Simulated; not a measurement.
# FCI/STO-3G run of NClO (nitrosyl chloride)

Aim: the electronic atomisation energy of NClO (nitrosyl chloride) at FCI/STO-3G, from 4 runs. 

The calculation is run with an electronic-structure code.

51 further runs of the same task are left out: 3 that didn't finish, 48 set aside as unsound or not needed.

**1. Starting point**

NClO has 3 atoms, charge 0, and is taken as a singlet. As SMILES, `O=NCl`. The coordinates come from a GFN2-xTB relaxation.

Bond lengths: O1–N2 1.163 Å, N2–Cl3 1.793 Å. Angles: O1–N2–Cl3 115.6°.

**2. The energy at FCI/STO-3G**

File run.yaml:

```yaml
crystal:
  periodic: [false, false, false]
  atoms:
    - {symbol: O, position_ang: [0.995450, -0.326040, 0.512650]}
    - {symbol: N, position_ang: [0.005860, -0.551390, -0.056070]}
    - {symbol: Cl, position_ang: [-1.001310, 0.877440, -0.456580]}
basis:
  gaussian: {orbitals: STO-3G}
correlation: {method: fci, frozen_orbitals: {Cl: 5, "N": 1, O: 1}}
accuracy: high
```

The run is started by

```console
$ dft run run.yaml --threads 1 --pin off --max-ram 2610MiB --events-out events.jsonl --progress --plain --runs-dir runs
```

What it wrote:

```text
Warning: RAYON_NUM_THREADS=1 ignored (pool sized by the plan → 1); use --threads N
Functional definition: HF
  name "HF"
  exchange = exact_x
  correlation = 0
328 factors; integrals over basis functions are off by at most 3.2e-8 eV
mean field evaluation 1: about -15836.1807 eV, gradient 2.4e1 eV
mean field evaluation 2: about -15836.3012 eV, gradient 2.4e1 eV
mean field evaluation 4: about -15838.7561 eV, gradient 2.8e0 eV
mean field evaluation 8: about -15838.8422 eV, gradient 2.8e-2 eV
mean field evaluation 16: about -15838.8366 eV, gradient 1.4e-8 eV
mean field -15838.83660605 eV, -582.0665093234 hartree, gradient 1.4e-8 eV, S^2 0.000000; 0 other end points of the search recorded, 0 dependent functions left out; unrestricted orbitals would lower it
7 core orbitals not correlated: weight in the atoms' cores, before any rotation towards them, 1.000 or more for the frozen orbitals, at most 0.000 for the correlated occupied ones
reference -15838.83660605 eV, -582.0665093234 hartree; 9, 9 occupied and 3, 3 virtual orbitals, 328 factors
state -15843.43200048 eV, -582.2353869537 hartree
Total energy: -15843.43200048 eV, -582.2353869537 hartree
```

It took 0.42 s on 1 thread of Arm Neoverse V1, shared host.

**3. The Cl atom at the same level**

File job.yaml:

```yaml
crystal:
  periodic: [false, false, false]
  atoms:
    - {symbol: Cl, position_ang: [0.000000, 0.000000, 0.000000]}
basis:
  gaussian:
    orbitals: STO-3G
magnetization:
  spin_polarized: true
  initial_magnetization: 1
correlation:
  method: fci
  frozen_orbitals: {Cl: 5}
accuracy: high
```

Run the same way, it converges to -454.54219 Eh (log not shown).

**4. The N atom**

File run.yaml:

```yaml
crystal:
  periodic: [false, false, false]
  atoms:
    - symbol: "N"
      position_ang: [0.000000, 0.000000, 0.000000]
basis:
  gaussian:
    orbitals: STO-3G
magnetization:
  spin_polarized: true
  initial_magnetization: 3
correlation:
  method: fci
  frozen_orbitals: {"N": 1}
accuracy: high
```

Run the same way, it converges to -53.71901 Eh (log not shown).

**5. The O atom**

File input.yaml:

```yaml
crystal:
  periodic: [false, false, false]
  atoms:
    - symbol: O
      position_ang: [0.000000, 0.000000, 0.000000]
basis:
  gaussian:
    orbitals: STO-3G
magnetization:
  spin_polarized: true
  initial_magnetization: 2
correlation:
  method: fci
  frozen_orbitals: {O: 1}
accuracy: high
```

The run is started by

```console
$ dft run input.yaml --threads 1 --pin off --max-ram 2610MiB --events-out events.jsonl --progress --plain --runs-dir runs
```

What it wrote:

```text
Warning: RAYON_NUM_THREADS=1 ignored (pool sized by the plan → 1); use --threads N
Functional definition: HF
  name "HF"
  exchange = exact_x
  correlation = 0
15 factors; integrals over basis functions are off by at most 1.1e-9 eV
mean field evaluation 1: about -2008.3132 eV, gradient 1.7e-14 eV
mean field evaluation 2: about -2008.3132 eV, gradient 0.0e0 eV
mean field -2008.31323932 eV, -73.8041502613 hartree, gradient 0.0e0 eV, S^2 2.000000; 2 other end points of the search recorded, 0 dependent functions left out
mean field evaluation 4: about -2008.3132 eV, gradient 2.0e-12 eV
1 core orbitals not correlated: weight in the atoms' cores, before any rotation towards them, 1.000 or more for the frozen orbitals, at most 0.000 for the correlated occupied ones
reference -2008.31323932 eV, -73.8041502613 hartree; 4, 2 occupied and 0, 2 virtual orbitals, 15 factors
state -2008.31323932 eV, -73.8041502613 hartree
Total energy: -2008.31323932 eV, -73.8041502613 hartree
```

It took 0.04 s on 1 thread of Arm Neoverse V1, shared host.

**6. Summary of results**

At FCI/STO-3G, 7 core orbitals frozen:

| quantity | value |
| --- | --- |
| molecule: total energy | -582.23539 Eh |
| molecule: correlation energy (7 core orbitals frozen) | -168.9 mEh |
| Cl atom: total energy | -454.54219 Eh |
| Cl atom: correlation energy (5 core orbitals frozen) | 0.0 mEh |
| N atom: total energy | -53.71901 Eh |
| N atom: correlation energy (1 core orbital frozen) | 0.0 mEh |
| O atom: total energy | -73.80415 Eh |
| O atom: correlation energy (1 core orbital frozen) | 0.0 mEh |
| electronic atomisation energy | 4.627 eV |

In words: Taking the molecule apart into free atoms costs 4.63 eV (107 kcal/mol), before zero-point energy and without spin-orbit coupling. In a minimal basis such a difference can be off by several eV, whatever the method. The restricted solution (molecule) is unstable to spin breaking: an unrestricted one lies lower.
